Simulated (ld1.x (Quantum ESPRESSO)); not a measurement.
# Sn: related potentials compared, part 4 of 4

One potential is built and tested. Then a few of its settings are changed, to learn what that costs or gains.

ld1.x (Quantum ESPRESSO) 7.5; first potential BLYP, fully relativistic. Step numbers count through all parts.

## Step 6: Changed: functional PBEsol; core [Kr], valence charge 14; reference 4d10 5s2 5p2; waves now 5s …

In full, the change is: functional PBEsol; core [Kr], valence charge 14; reference 4d10 5s2 5p2; waves now 5s (bound): rcut 1.70, rcutus 1.85 bohr; 5s channel at 2.4 Ry: rcut 1.70, rcutus 1.85 bohr; 5p (bound): rcut 1.80, rcutus 2.40 bohr; 5p channel at 0.55 Ry: rcut 1.80, rcutus 2.40 bohr; 4d (bound): rcut 1.25, rcutus 1.50 bohr; 4d channel at 2.15 Ry: rcut 1.25, rcutus 1.50 bohr; local potential all-electron potential smoothed inside 1.20 bohr (lloc = -1); core correction Bessel-smoothed model core inside 0.75 bohr (was Bessel-smoothed model core, default radius (core density twice the valence density)); augmentation BESSEL, radius 1.10 bohr.

The input, Sn.in:

```
 &input
   title='Sn', zed=50., rel=2, dft='PBESOL', iswitch=3,
   config='[Kr] 4d10 5s2 5p2', rel_dist='average',
   nld=5, rlderiv=2.60, eminld=-4.0, emaxld=5.0, deld=0.02
 /
 &inputp
   pseudotype=3, lpaw=.true., tm=.true., lloc=-1, rcloc=1.20,
   nlcc=.true., new_core_ps=.true., rcore=0.75,
   which_augfun='BESSEL', rmatch_augfun=1.10,
   file_pseudopw='Sn.UPF', file_wfcaegen='ae.wfc', file_wfcncgen='nc.wfc', file_beta='beta', file_chi='chi', file_wfcusgen='us.wfc'
 /
6
5S  1  0   2.00   0.00  1.70  1.85  0.0
5S  1  0   0.00   2.40  1.70  1.85  0.0
5P  2  1   2.00   0.00  1.80  2.40  0.0
5P  2  1   0.00   0.55  1.80  2.40  0.0
4D  3  2  10.00   0.00  1.25  1.50  0.0
4D  3  2   0.00   2.15  1.25  1.50  0.0
 &test
   configts(1)='4d10 5s2 5p2'
 /
```

On the command line:

```sh
ld1.x < Sn.in > Sn.out
```

What the program wrote to Sn.out (without the banner and most projector matrices):

```text
     Program LD1 v.7.5
     [... all-electron run as in step 5 ...]


     --------------------- Generating PAW atomic setup --------------------

      Generating local potential from pseudized AE potential:
      Matching radius rcloc =   1.2000

      Local pseudo, rcloc= 1.207 Estimated cut-off energy=    17.20 Ry

      Computing core charge for nlcc:

       r > 0.75 : true rho core
      Core charge pseudized with two Bessel functions
      Integrated core pseudo-charge :  11.51

     Fully relativistic calculation: |psi|^2

     Wfc 5S LC norm =  0.99992820 SC norm =  0.00006925 missing  0.00000255
     Speed at rcutus      0.892 a.u.,  v/c =  0.006511,  (v/c)^2 =  0.00004239

     Wfc 5P LC norm =  0.99995917 SC norm =  0.00004064 missing  0.00000019
     Speed at rcutus      0.610 a.u.,  v/c =  0.004451,  (v/c)^2 =  0.00001982

     Wfc 5P LC norm =  0.99996312 SC norm =  0.00003212 missing  0.00000476
     Speed at rcutus      0.598 a.u.,  v/c =  0.004366,  (v/c)^2 =  0.00001906

     Wfc 4D LC norm =  0.99967789 SC norm =  0.00032208 missing  0.00000003
     Speed at rcutus      0.870 a.u.,  v/c =  0.006351,  (v/c)^2 =  0.00004033

     Wfc 4D LC norm =  0.99968530 SC norm =  0.00031445 missing  0.00000025
     Speed at rcutus      0.901 a.u.,  v/c =  0.006578,  (v/c)^2 =  0.00004327
      Wfc-us  5S rcutus= 1.846  Estimated cut-off energy=    12.56 Ry
      Wfc-us  5S rcutus= 1.846  Estimated cut-off energy=    17.41 Ry
      Wfc-us  5P rcutus= 2.370  Estimated cut-off energy=    13.21 Ry
      Wfc-us  5P rcutus= 2.370  Estimated cut-off energy=    13.09 Ry
      Wfc-us  5P rcutus= 2.370  Estimated cut-off energy=    14.68 Ry
      Wfc-us  5P rcutus= 2.370  Estimated cut-off energy=    14.39 Ry
      Wfc-us  4D rcutus= 1.511  Estimated cut-off energy=    51.80 Ry
      Wfc-us  4D rcutus= 1.511  Estimated cut-off energy=    51.71 Ry
      Wfc-us  4D rcutus= 1.511  Estimated cut-off energy=    90.71 Ry
      Wfc-us  4D rcutus= 1.511  Estimated cut-off energy=    90.17 Ry

     Required augmentation: BESSEL   radius:    1.100000
     Suggested rho cutoff for augmentation:  81.21 Ry

     Estimated PAW energy = -437.098617 Ryd

     The PAW screened D coefficients
     0.98417     1.26564     0.00000     0.00000     0.00000     0.00000
     0.00000     0.00000     0.00000     0.00000
     1.26564     1.63974     0.00000     0.00000     0.00000     0.00000
     0.00000     0.00000     0.00000     0.00000
     0.00000     0.00000     0.66283     0.00000     0.70758     0.00000
     0.00000     0.00000     0.00000     0.00000
     0.00000     0.00000     0.00000     0.53861     0.00000     0.61129
     0.00000     0.00000     0.00000     0.00000
     0.00000     0.00000     0.70758     0.00000     0.75864     0.00000
     0.00000     0.00000     0.00000     0.00000
     0.00000     0.00000     0.00000     0.61129     0.00000     0.69616
     0.00000     0.00000     0.00000     0.00000
     0.00000     0.00000     0.00000     0.00000     0.00000     0.00000
    -0.95588     0.00000     0.32222     0.00000
     0.00000     0.00000     0.00000     0.00000     0.00000     0.00000
     0.00000    -0.86233     0.00000     0.31275
     0.00000     0.00000     0.00000     0.00000     0.00000     0.00000
     0.32222     0.00000    -1.17395     0.00000
     0.00000     0.00000     0.00000     0.00000     0.00000     0.00000
     0.00000     0.31275     0.00000    -0.96734

     The PAW descreened D coefficients (US)
     0.45509     0.34815     0.00000     0.00000     0.00000     0.00000
     0.00000     0.00000     0.00000     0.00000
     0.34815     0.24945     0.00000     0.00000     0.00000     0.00000
     0.00000     0.00000     0.00000     0.00000
     0.00000     0.00000    -0.87217     0.00000    -0.93690     0.00000
     0.00000     0.00000     0.00000     0.00000
     0.00000     0.00000     0.00000    -0.62360     0.00000    -0.73287
     0.00000     0.00000     0.00000     0.00000
     0.00000     0.00000    -0.93690     0.00000    -1.00389     0.00000
     0.00000     0.00000     0.00000     0.00000
     0.00000     0.00000     0.00000    -0.73287     0.00000    -0.85511
     0.00000     0.00000     0.00000     0.00000
     0.00000     0.00000     0.00000     0.00000     0.00000     0.00000
     5.41389     0.00000    -0.74057     0.00000
     0.00000     0.00000     0.00000     0.00000     0.00000     0.00000
     0.00000     5.16634     0.00000    -0.46508
     0.00000     0.00000     0.00000     0.00000     0.00000     0.00000
    -0.74057     0.00000    -8.51953     0.00000
     0.00000     0.00000     0.00000     0.00000     0.00000     0.00000
     0.00000    -0.46508     0.00000    -7.36014

     ------------------- End of pseudopotential generation -------------------

     [... all-electron run as in step 5 ...]


     Computing logarithmic derivative in   2.60321
     Computing logarithmic derivative in   2.60321
     Computing the partial wave expansion
     R is outside the sphere for l=    0 j= 0.50
     R is outside the sphere for l=    0 j= 0.50
     R is outside the sphere for l=    1 j= 0.50
     R is outside the sphere for l=    1 j= 0.50
     R is outside the sphere for l=    1 j= 1.50
     R is outside the sphere for l=    1 j= 1.50
     R is outside the sphere for l=    2 j= 1.50
     R is outside the sphere for l=    2 j= 1.50
     R is outside the sphere for l=    2 j= 2.50
     R is outside the sphere for l=    2 j= 2.50

     ---------------------- Testing the pseudopotential ----------------------

     Sn
     dirac relativistic calculation

     atomic number is 50.00   valence charge is 14.00
     dft = SLA  PW   PSX  PSC   lsd =0 sic =0 latt =0  beta=0.20 tr2=1.0E-14
     mesh =1243 r(mesh) = 100.78374 xmin = -7.00 dx = 0.01250

     n l  j  nl             e AE (Ry)       e PS (Ry)    De AE-PS (Ry)
     3 2 1.5 4D   1( 4.00)       -1.94025       -1.94026        0.00001
     3 2 2.5 4D   1( 6.00)       -1.86355       -1.86357        0.00002
     1 0 0.5 5S   1( 2.00)       -0.77812       -0.77813        0.00001
     2 1 0.5 5P   1( 0.67)       -0.29554       -0.29553       -0.00001
     2 1 1.5 5P   1( 1.33)       -0.26225       -0.26225       -0.00000

     eps = 3.6E-15  iter = 12

     Etot =  -12352.504411 Ry,   -6176.252205 Ha, -168064.384312 eV
     Etotps =  -437.098670 Ry,    -218.549335 Ha,   -5947.030366 eV

     Ekin =     257.269968 Ry,     128.634984 Ha,    3500.336230 eV
     Encl =    -490.311472 Ry,    -245.155736 Ha,   -6671.027418 eV
     Ehrt =     120.814228 Ry,      60.407114 Ha,    1643.761307 eV
     Ecxc =    -324.871394 Ry,    -162.435697 Ha,   -4420.100485 eV
     (Ecc =     -23.202412 Ry,     -11.601206 Ha,    -315.684903 eV)

     ---------------------- End of pseudopotential test ----------------------
```

Run time: 3.8 s. Hardware: 1 thread, shared host. This counts the later configuration tests of the new file too.

The new file went through the configuration test as well (its log is not shown).

The input, Sn.test.in:

```
 &input
   title='Sn', zed=50., rel=2, dft='PBESOL', iswitch=2,
   config='[Kr] 4d10 5s2 5p2', rel_dist='average'
 /
 &test
   file_pseudo='Sn.UPF', nconf=8,
   configts(1)='4d10 5s2 5p2',
   configts(2)='4d10 5s2 5p1',
   configts(3)='4d10 5s2 5p0',
   configts(4)='4d10 5s1 5p0',
   configts(5)='4d9 5s2 5p3',
   configts(6)='4d10 5s1 5p3',
   configts(7)='4d10 5s1 5p2',
   configts(8)='4d10 5s2 5p2.3'
 /
```

6 tests gave no usable energy difference (4d10 5s2 5p0; 4d10 5s1 5p0; 4d9 5s2 5p3; 4d10 5s1 5p3; others); the test run stopped with "negative rho".

Excitation and ionisation energies from 4d10 5s2 5p2, with the error of the potential. The frozen-core shift comes from a second all-electron run, not shown, with the core orbitals held at their reference shape; it is that run's ΔE less the relaxed one.

| valence configuration | charge | ΔE all-electron (eV) | error AE − PS (meV) | frozen-core shift (meV) |
| --- | --- | --- | --- | --- |
| 4d10 5s2 5p1 | +1 | 6.911 | +292 | 0.0 |

With this change the largest error in the tests that it solved is +292 meV (4d10 5s2 5p1).

## Step 7: Comparison

This closing draws on all 4 parts.

Test errors are all-electron less pseudo; runs with another core, reference, functional or relativity have tests of their own. The phase difference is the largest within 1 Ry of zero, over the channels with partial waves.

```csv
change,outcome,bound ghosts,largest test error (meV),phase difference near zero (rad)
first potential,generated,not determined,-20,0.004
functional PBEsol; local potential all-electron potential smoothed inside 2.26 bohr (lloc = -2),generated,not determined,-16 (1 test unsolved),0.001
"functional PBEsol; core [Kr], valence charge 14; reference 4d10 5s2 5p2; waves now 5s (bound): rcut 1.70, rcutus 1.85 bohr; 5s channel at 2.4 Ry: rcut 1.70, rcutus 1.85 bohr; 5p (bound): rcut 1.80, rcutus 2.40 bohr; 5p channel at 0.55 Ry: rcut 1.80, rcutus 2.40 bohr; 4d (bound): rcut 1.25, rcutus 1.50 bohr; 4d channel at 2.15 Ry: rcut 1.25, rcutus 1.50 bohr; local potential all-electron potential smoothed inside 1.20 bohr (lloc = -1); core correction Bessel-smoothed model core inside 0.75 bohr (was Bessel-smoothed model core, default radius (core density twice the valence density)); augmentation BESSEL, radius 1.10 bohr",generated,not determined,+292 (6 tests unsolved),0.431
```

The first potential by itself. The worst unpolarised test, 4p5 4d10 5s2 5p2, is off by 20 meV on 97.4 eV; by total energies transferability rates as good. Ghosts could not be judged. Near zero energy the phases of the channels with partial waves agree within 0.004 rad.
